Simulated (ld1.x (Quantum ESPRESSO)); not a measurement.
# Yb: generating and testing a PAW potential, part 2 of 2

Do these settings give a usable potential? It is generated, then checked for transferability, scattering, ghosts and hardness.

ld1.x (Quantum ESPRESSO) 7.5; PBE, scalar-relativistic. Step numbers count through all parts.

## 3. Configuration tests

Input file Yb.test.in:

```
 &input
   title='Yb', zed=70., rel=1, dft='PBE', iswitch=2,
   config='[Xe] 4f14 5d0 6s2 6p0'
 /
 &test
   file_pseudo='Yb.UPF', nconf=8,
   configts(1)='4f14 5s2 5p6 5d0 6s2 6p0',
   configts(2)='4f14 5s2 5p6 5d0 6s1 6p0',
   configts(3)='4f14 5s2 5p6 5d0 6s0 6p0',
   configts(4)='4f13 5s2 5p6 5d0 6s0 6p0',
   configts(5)='4f14 5s2 5p6 5d0 6s1.5 6p0',
   configts(6)='4f14 5s2 5p5 5d0 6s2 6p0',
   configts(7)='4f14 5s2 5p6 5d0 6s1 6p1',
   configts(8)='4f13 5s2 5p6 5d1 6s2 6p0'
 /
```

Started as:

```
$ ld1.x < Yb.test.in > Yb.test.out
```

Yb.test.out, the pseudopotential blocks, each with the warnings that came before it:

```text
     ---------------------- Testing the pseudopotential ----------------------

     Yb
     scalar relativistic calculation

     atomic number is 70.00   valence charge is 24.00
     dft =SLA  PW   PBX  PBC   lsd =0 sic =0 latt =0  beta=0.20 tr2=1.0E-14
     mesh =1269 r(mesh) =  99.63413 xmin = -7.00 dx = 0.01250

     n l     nl             e AE (Ry)        e PS (Ry)    De AE-PS (Ry)
     4 3     4F   1(14.00)       -0.22136       -0.22167        0.00031
     1 0     5S   1( 2.00)       -4.03678       -4.03704        0.00027
     2 1     5P   1( 6.00)       -2.01541       -2.01565        0.00023
     3 2     5D   1( 0.00)       -0.04894       -0.04904        0.00011
     2 0     6S   1( 2.00)       -0.28800       -0.28811        0.00011
     3 1     6P   1( 0.00)       -0.08127       -0.08133        0.00006

     eps = 2.6E-15  iter = 18

     Etot =  -28119.618122 Ry,  -14059.809061 Ha, -382586.894904 eV
     Etotps = -1011.418094 Ry,    -505.709047 Ha,  -13761.044212 eV

     Ekin =     892.298846 Ry,     446.149423 Ha,   12140.344276 eV
     Encl =   -1797.784830 Ry,    -898.892415 Ha,  -24460.108705 eV
     Ehrt =     479.626748 Ry,     239.813374 Ha,    6525.654351 eV
     Ecxc =    -585.558858 Ry,    -292.779429 Ha,   -7966.934134 eV
     (Ecc =     -75.062955 Ry,     -37.531478 Ha,   -1021.283535 eV)

     ---------------------- End of pseudopotential test ----------------------

     ---------------------- Testing the pseudopotential ----------------------

     Yb
     [...]
     n l     nl             e AE (Ry)        e PS (Ry)    De AE-PS (Ry)
     4 3     4F   1(14.00)       -0.71593       -0.71927        0.00334
     1 0     5S   1( 2.00)       -4.53711       -4.53803        0.00092
     2 1     5P   1( 6.00)       -2.51482       -2.51609        0.00128
     3 2     5D   1( 0.00)       -0.47471       -0.47563        0.00092
     2 0     6S   1( 1.00)       -0.68165       -0.67973       -0.00192
     3 1     6P   1( 0.00)       -0.40642       -0.40695        0.00053

     eps = 8.2E-15  iter = 15

     Etot =  -28119.138079 Ry,  -14059.569039 Ha, -382580.363581 eV
     Etotps = -1010.938512 Ry,    -505.469256 Ha,  -13754.519158 eV
     dEtot_ae =       0.480043 Ry
     dEtot_ps =       0.479583 Ry,   Delta E=       0.000461 Ry

     [...]
     ---------------------- End of pseudopotential test ----------------------

     ---------------------- Testing the pseudopotential ----------------------

     Yb
     [...]
     n l     nl             e AE (Ry)        e PS (Ry)    De AE-PS (Ry)
     4 3     4F   1(14.00)       -1.29606       -1.29818        0.00211
     1 0     5S   1( 2.00)       -5.12455       -5.12314       -0.00141
     2 1     5P   1( 6.00)       -3.09810       -3.09676       -0.00134
     3 2     5D   1( 0.00)       -0.98342       -0.98252       -0.00090
     2 0     6S   1( 0.00)       -1.12126       -1.11532       -0.00594  !
     3 1     6P   1( 0.00)       -0.76823       -0.76758       -0.00064

     eps = 1.1E-15  iter = 18

     Etot =  -28118.238053 Ry,  -14059.119027 Ha, -382568.118113 eV
     Etotps = -1010.041948 Ry,    -505.020974 Ha,  -13742.320787 eV
     dEtot_ae =       1.380069 Ry
     dEtot_ps =       1.376146 Ry,   Delta E=       0.003922 Ry

     [...]
     ---------------------- End of pseudopotential test ----------------------

     Warning: n=1, l=0 expected 0 nodes, found 1
     Warning: n=4, l=3 expected 0 nodes, found 1
     ---------------------- Testing the pseudopotential ----------------------

     Yb
     [...]
     n l     nl             e AE (Ry)        e PS (Ry)    De AE-PS (Ry)
     4 3     4F   1(13.00)       -2.64555       -2.67475        0.02920  !
     1 0     5S   1( 2.00)       -6.30397       -6.30245       -0.00152
     2 1     5P   1( 6.00)       -4.19685       -4.19459       -0.00226
     3 2     5D   1( 0.00)       -1.84198       -1.83991       -0.00207
     2 0     6S   1( 0.00)       -1.78208       -1.77656       -0.00552  !
     3 1     6P   1( 0.00)       -1.32428       -1.32266       -0.00162

     eps = 3.0E-16  iter = 13

     Etot =  -28116.284060 Ry,  -14058.142030 Ha, -382541.532677 eV
     Etotps = -1008.077223 Ry,    -504.038612 Ha,  -13715.589340 eV
     dEtot_ae =       3.334062 Ry
     dEtot_ps =       3.340871 Ry,   Delta E=      -0.006809 Ry

     [...]
     ---------------------- End of pseudopotential test ----------------------

     ---------------------- Testing the pseudopotential ----------------------

     Yb
     [...]
     n l     nl             e AE (Ry)        e PS (Ry)    De AE-PS (Ry)
     4 3     4F   1(14.00)       -0.45670       -0.45880        0.00210
     1 0     5S   1( 2.00)       -4.27474       -4.27566        0.00092
     2 1     5P   1( 6.00)       -2.25320       -2.25431        0.00111
     3 2     5D   1( 0.00)       -0.24924       -0.24996        0.00072
     2 0     6S   1( 1.50)       -0.47802       -0.47745       -0.00057
     3 1     6P   1( 0.00)       -0.23627       -0.23667        0.00040

     eps = 3.5E-15  iter = 21

     Etot =  -28119.427341 Ry,  -14059.713670 Ha, -382584.299194 eV
     Etotps = -1011.227304 Ry,    -505.613652 Ha,  -13758.448373 eV
     dEtot_ae =       0.190781 Ry
     dEtot_ps =       0.190791 Ry,   Delta E=      -0.000009 Ry

     [...]
     ---------------------- End of pseudopotential test ----------------------
```

3 tests gave no usable energy difference (4f14 5s2 5p5 5d0 6s2 6p0; 4f14 5s2 5p6 5d0 6s1 6p1; 4f13 5s2 5p6 5d1 6s2 6p0); the test run stopped with "negative rho".

The tests as a table, with energies relative to 4f14 5s2 5p6 5d0 6s2 6p0. A star marks tests that logged a warning.

| valence configuration | charge | ΔE all-electron (eV) | error AE − PS (meV) |
| --- | --- | --- | --- |
| 4f14 5s2 5p6 5d0 6s1 6p0 | +1 | 6.531 | +6.3 |
| 4f14 5s2 5p6 5d0 6s0 6p0 | +2 | 18.777 | +53 |
| 4f13 5s2 5p6 5d0 6s0 6p0 * | +3 | 45.362 | -93 |
| 4f14 5s2 5p6 5d0 6s1.5 6p0 | +0.5 | 2.596 | -0.1 |

## 4. Logarithmic derivatives

Taken from the files of the generation run. The phase is arctan(r·u′/u) with u = r·R, unwrapped, with energies in Ry. A pole is an energy at which the radial function vanishes at the test radius. The pseudo phase is shifted by a multiple of π to meet the all-electron one at the reference energy. Levels narrower than the energy grid can be missing from the poles. The last column is the largest difference on the grid between −1 and +1 Ry.

| channel | radius (bohr) | reference (Ry) | poles AE | poles PS | window around the reference with phases within 0.05 rad (Ry) | largest difference near zero (rad) |
| --- | --- | --- | --- | --- | --- | --- |
| s | 2.74 | -0.29 | -3.99, 2.81 | -3.99, 2.79 | the whole range | 0.001 |
| p | 2.74 | -0.08 | -1.85, 4.39 | -1.85, 4.30 | the whole range | 0.001 |
| d | 2.74 | -0.05 | 0.95 | 0.95 | the whole range | 0.001 |
| f | 2.74 | -0.22 | -0.19, 4.13 | -0.19, 4.24 | the whole range | 0.003 |

Phases (rad) along the scan:

| E (Ry) | f AE | f PS | p AE | p PS |
| --- | --- | --- | --- | --- |
| -6.00 | 1.431 | 1.432 | 1.411 | 1.411 |
| -5.48 | 1.426 | 1.426 | 1.402 | 1.402 |
| -4.96 | 1.420 | 1.420 | 1.391 | 1.391 |
| -4.44 | 1.413 | 1.413 | 1.377 | 1.377 |
| -3.92 | 1.404 | 1.404 | 1.358 | 1.358 |
| -3.40 | 1.395 | 1.395 | 1.330 | 1.330 |
| -2.88 | 1.383 | 1.383 | 1.276 | 1.276 |
| -2.36 | 1.369 | 1.369 | 1.042 | 1.041 |
| -1.84 | 1.351 | 1.351 | -1.577 | -1.577 |
| -1.32 | 1.326 | 1.326 | -1.755 | -1.755 |
| -0.80 | 1.286 | 1.286 | -1.835 | -1.835 |
| -0.28 | 0.940 | 0.937 | -1.925 | -1.925 |
| 0.24 | -1.899 | -1.899 | -2.076 | -2.076 |
| 0.76 | -2.022 | -2.022 | -2.430 | -2.431 |
| 1.28 | -2.268 | -2.268 | -3.368 | -3.373 |
| 1.80 | -3.011 | -3.002 | -4.151 | -4.156 |
| 2.32 | -4.062 | -4.050 | -4.430 | -4.433 |
| 2.84 | -4.442 | -4.433 | -4.554 | -4.558 |
| 3.36 | -4.594 | -4.585 | -4.626 | -4.630 |
| 3.88 | -4.680 | -4.670 | -4.675 | -4.680 |
| 4.40 | -4.743 | -4.729 | -4.713 | -4.720 |
| 4.92 | -4.800 | -4.779 | -4.746 | -4.755 |

## 5. Cutoff and ghost test in a Bessel basis

This step uses the generator's waves and projectors in a separate script. Basis: spherical Bessel functions vanishing at 20 bohr, q² up to the cutoff; potential fixed at the reference.

All-electron valence levels (Ry): 5s -4.0368, 6s -0.2880, 5p -2.0154, 6p -0.0813, 5d -0.0489, 4f -0.2214. The lowest levels of each channel (Ry) by cutoff; the last column sums, over occupied levels, occupation times the distance from the level at 400 Ry. A positive value at high cutoff is not a bound level.

| cutoff (Ry) | s #1 | s #2 | p #1 | p #2 | d #1 | f #1 | Σ f·Δε (mRy) |
| --- | --- | --- | --- | --- | --- | --- | --- |
| 8 | -4.0085 | -0.2573 | -1.9306 | -0.0670 | -0.0319 | 0.0978 | 5095.9 |
| 18 | -4.0363 | -0.2857 | -2.0149 | -0.0781 | -0.0490 | 0.0978 | 4477.5 |
| 35 | -4.0368 | -0.2881 | -2.0154 | -0.0813 | -0.0491 | 0.0978 | 4469.0 |
| 55 | -4.0368 | -0.2882 | -2.0155 | -0.0813 | -0.0491 | 0.0978 | 4468.5 |
| 90 | -4.0368 | -0.2882 | -2.0155 | -0.0813 | -0.0491 | 0.0977 | 4467.0 |
| 140 | -4.0368 | -0.2882 | -2.0155 | -0.0813 | -0.0491 | -0.2127 | 122.4 |
| 230 | -4.0368 | -0.2882 | -2.0155 | -0.0813 | -0.0491 | -0.2209 | 7.3 |
| 400 | -4.0368 | -0.2882 | -2.0155 | -0.0813 | -0.0491 | -0.2214 | 0.0 |

The sum stays within 10 mRy from 230 Ry and within 1 mRy only somewhere over 300 Ry. The sum leaves out empty levels, which can need more. Ghost test: no level below the all-electron spectrum of its channel (s, p, d, f tested).

## 6. What came out

This closing draws on all 2 parts.

```
                                                quantity                                                                                  value
               cutoffs for 10 and 1 mRy, occupied levels                                                                 230 Ry and over 300 Ry
                                            bound ghosts                                                                             none found
                            largest test error (AE − PS)  -93 meV, for 4f13 5s2 5p6 5d0 6s0 6p0 (this test logged a warning) (3 tests unsolved)
largest phase difference near zero energy, channels read                                                                              0.003 rad
         lowest eigenvalue of the overlap (Bessel basis)                                                                              0.086 (s)
               density cutoff estimated by the generator                                                                                1012 Ry
```

In words: The worst unpolarised test, 4f13 5s2 5p6 5d0 6s0 6p0, is off by 93 meV on 45.4 eV; by total energies transferability rates as fair where solved. That test lies far up in energy; among those under 40 eV, nearer to bonding, the largest error is 53 meV. The test run broke off, so later configurations gave nothing; the verdict rests on few tests. It counts as very hard, with 230 Ry needed at the looser tolerance. The tighter tolerance needs over 300 Ry, and converged work needs a cutoff nearer that. The slowest occupied level is 4f: taken alone it needs 230 Ry to come within 1 mRy, against 21 Ry for 6s. No bound ghost shows below the valence levels. Near zero energy the phases of the channels with partial waves agree within 0.003 rad. All of this concerns the isolated atom, not yet a solid.

The calculation behind this took 2.4 s of wall time on one thread of Arm Neoverse V2. The machine was shared, so the time is rough.
